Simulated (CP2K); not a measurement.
**CH5GeSSe− (SMILES C[Se][GeH2][S-]): GFN2-xTB**

Aim: the energy difference between two shapes of CH5GeSSe− at GFN2-xTB, from 2 runs. 

The results are computed with CP2K 2026.2.

4 further runs of the same task are left out: 2 that didn't finish, 2 set aside as unsound or not needed.

## Step 1: The structure to begin with

The species is CH5GeSSe− (9 atoms), meant as a singlet with charge -1. As SMILES, `C[Se][GeH2][S-]`. The shape comes from GFN2-xTB, which is rough for such elements, and wasn't checked as a minimum. This is one conformer, not always the lowest.

Bond lengths: C1–Se2 1.956 Å, Se2–Ge3 2.470 Å, Ge3–S4 2.090 Å, C1–H5 1.091 Å, C1–H6 1.088 Å, C1–H7 1.087 Å, Ge3–H8 1.552 Å, Ge3–H9 1.553 Å. Some angles: C1–Se2–Ge3 96.5°, Se2–Ge3–S4 114.6°, Se2–C1–H5 107.8°, Se2–C1–H6 108.9°, Se2–C1–H7 108.9°, Se2–Ge3–H8 101.0°, Se2–Ge3–H9 101.2°, S4–Ge3–H8 118.1°, S4–Ge3–H9 118.0°, H5–C1–H6 110.5°.

## Step 2: A single-point energy at GFN2-xTB

Input file molecule.xyz:

```xyz
9

C      0.023830     1.255230    -1.109270
Se     1.040170     0.958750     0.535770
Ge     0.008480    -1.209800     1.112350
S     -1.384360    -1.906950    -0.280940
H     -0.616620     0.386090    -1.267450
H     -0.577150     2.154350    -0.994670
H      0.719010     1.370140    -1.937380
H      1.269280    -2.073870     1.382510
H     -0.482640    -0.933940     2.559080
```

Input file calc.inp:

```
&GLOBAL
    PROJECT_NAME calc
    RUN_TYPE ENERGY
    PRINT_LEVEL MEDIUM
&END GLOBAL
&FORCE_EVAL
    METHOD Quickstep
    &DFT
        CHARGE -1
        MULTIPLICITY 1
        &QS
            METHOD XTB
            EPS_DEFAULT 1.0E-10
            &XTB
                GFN_TYPE TBLITE
                &TBLITE
                    METHOD GFN2
                &END TBLITE
                CHECK_ATOMIC_CHARGES F
            &END XTB
        &END QS
        &POISSON
            PERIODIC NONE
            POISSON_SOLVER ANALYTIC
        &END POISSON
        &SCF
            SCF_GUESS ATOMIC
            EPS_SCF 1.0E-07
            MAX_SCF 150
            ADDED_MOS 8
            &DIAGONALIZATION
                ALGORITHM STANDARD
            &END DIAGONALIZATION
            &MIXING
                METHOD DIRECT_P_MIXING
                ALPHA 0.4
            &END MIXING
            &SMEAR ON
                METHOD FERMI_DIRAC
                ELECTRONIC_TEMPERATURE [K] 300
            &END SMEAR
        &END SCF
        &PRINT
            &MOMENTS
                PERIODIC F
                REFERENCE COM
                MAX_MOMENT 1
            &END MOMENTS
            &MO ON
                ENERGIES T
                OCCUPATION_NUMBERS T
                NDIGITS 6
                &EACH
                    QS_SCF 0
                &END EACH
                ADD_LAST NUMERIC
            &END MO
            &HIRSHFELD OFF
            &END HIRSHFELD
        &END PRINT
    &END DFT
    &SUBSYS
        &CELL
            ABC [angstrom] 14.7 16.2 16.5
            PERIODIC NONE
        &END CELL
        &TOPOLOGY
            COORD_FILE_NAME molecule.xyz
            COORD_FILE_FORMAT XYZ
            &CENTER_COORDINATES
            &END CENTER_COORDINATES
        &END TOPOLOGY
    &END SUBSYS
&END FORCE_EVAL
```

Run with:

```sh
OMP_NUM_THREADS=1 cp2k.psmp -i calc.inp -o calc.out
```

Standard output:

```text
CP2K| version string:                                       CP2K version 2026.2
[...]
 GLOBAL| Method name                                                        CP2K
[...]
 GLOBAL| Run type                                                         ENERGY
[...]
                             - Atoms:                                          9
[...]
                             - Spherical basis functions:                     36
[...]
 Number of electrons:                                                         26
[...]
  *** SCF run converged in    18 steps ***
[...]
  Fermi energy:                                                -0.10865898861181
[...]
 TB_DIPOLE| Moment [Debye]          1.52649017       2.11483673       0.34298089
 TB_DIPOLE| Derivative [a.u.]       0.00000000       0.00000000       0.00000000
[...]
 ENERGY| Total FORCE_EVAL ( QS ) energy [hartree]            -13.342829024022235
[...]
```

Run time: 0.88 s. Hardware: 1 thread of Intel Xeon 6975P-C (Granite Rapids), shared host; peak memory 0.19 GiB.

## Step 3: The distorted shape

Input file molecule.xyz:

```xyz
9

C     -0.069924     1.277994    -1.206246
Se     1.050057     0.804190     0.481013
Ge    -0.088999    -1.165569     1.197205
S     -1.460316    -1.910185    -0.232481
H     -0.565823     0.380697    -1.359768
H     -0.715084     2.195782    -1.016843
H      0.684052     1.365100    -1.874291
H      1.135485    -2.108747     1.418903
H     -0.458296    -0.890725     2.704632
```

Input file gas.inp:

```
&FORCE_EVAL
  METHOD Quickstep
  &DFT
    CHARGE -1
    MULTIPLICITY 1
    &QS
      METHOD XTB
      EPS_DEFAULT 1.0E-10
      &XTB
        GFN_TYPE TBLITE
        &TBLITE
          METHOD GFN2
        &END TBLITE
        CHECK_ATOMIC_CHARGES F
      &END XTB
    &END QS
    &POISSON
      PERIODIC NONE
      POISSON_SOLVER ANALYTIC
    &END POISSON
    &SCF
      SCF_GUESS ATOMIC
      EPS_SCF 1.0E-07
      MAX_SCF 150
      ADDED_MOS 8
      &DIAGONALIZATION
        ALGORITHM STANDARD
      &END DIAGONALIZATION
      &MIXING
        METHOD DIRECT_P_MIXING
        ALPHA 0.4
      &END MIXING
      &SMEAR ON
        METHOD FERMI_DIRAC
        ELECTRONIC_TEMPERATURE [K] 300
      &END SMEAR
    &END SCF
    &PRINT
      &MOMENTS
        PERIODIC F
        REFERENCE COM
        MAX_MOMENT 1
      &END MOMENTS
      &MO ON
        ENERGIES T
        OCCUPATION_NUMBERS T
        NDIGITS 6
        &EACH
          QS_SCF 0
        &END EACH
        ADD_LAST NUMERIC
      &END MO
      &HIRSHFELD OFF
      &END HIRSHFELD
    &END PRINT
  &END DFT
  # atoms, cell and kinds
  &SUBSYS
    &CELL
      ABC [angstrom] 14.6 16.3 16.6
      PERIODIC NONE
    &END CELL
    &TOPOLOGY
      COORD_FILE_NAME molecule.xyz
      COORD_FILE_FORMAT XYZ
      &CENTER_COORDINATES
      &END CENTER_COORDINATES
    &END TOPOLOGY
  &END SUBSYS
&END FORCE_EVAL

&GLOBAL
  PROJECT gas
  RUN_TYPE ENERGY
  PRINT_LEVEL MEDIUM
&END GLOBAL
```

Run with:

```sh
OMP_NUM_THREADS=1 cp2k.psmp -i gas.inp -o gas.out
```

Standard output:

```text
CP2K| version string:                                       CP2K version 2026.2
[...]
 GLOBAL| Method name                                                        CP2K
[...]
 GLOBAL| Run type                                                         ENERGY
[...]
                             - Atoms:                                          9
[...]
                             - Spherical basis functions:                     36
[...]
 Number of electrons:                                                         26
[...]
  *** SCF run converged in    18 steps ***
[...]
  Fermi energy:                                                -0.12482701313376
[...]
 TB_DIPOLE| Moment [Debye]          1.66250523       2.99033277       0.04291858
 TB_DIPOLE| Derivative [a.u.]       0.00000000       0.00000000       0.00000000
[...]
 ENERGY| Total FORCE_EVAL ( QS ) energy [hartree]            -13.327312883091063
[...]
```

Wall time 0.94 s (1 thread of Intel Xeon 6975P-C (Granite Rapids), shared host); peak memory 0.18 GiB.

## Step 4: Outcome

At GFN2-xTB:

```
                              quantity         value
             first shape: total energy  -13.34283 Eh
              first shape: HOMO energy      -5.31 eV
              first shape: LUMO energy      -2.06 eV
            first shape: HOMO–LUMO gap       3.24 eV
         distorted shape: total energy  -13.32731 Eh
          distorted shape: HOMO energy      -5.13 eV
          distorted shape: LUMO energy      -2.50 eV
        distorted shape: HOMO–LUMO gap       2.63 eV
energy change with the atoms displaced      0.422 eV
```

**Reading.** With the atoms displaced the energy rises by 0.42 eV (40.7 kJ/mol). 
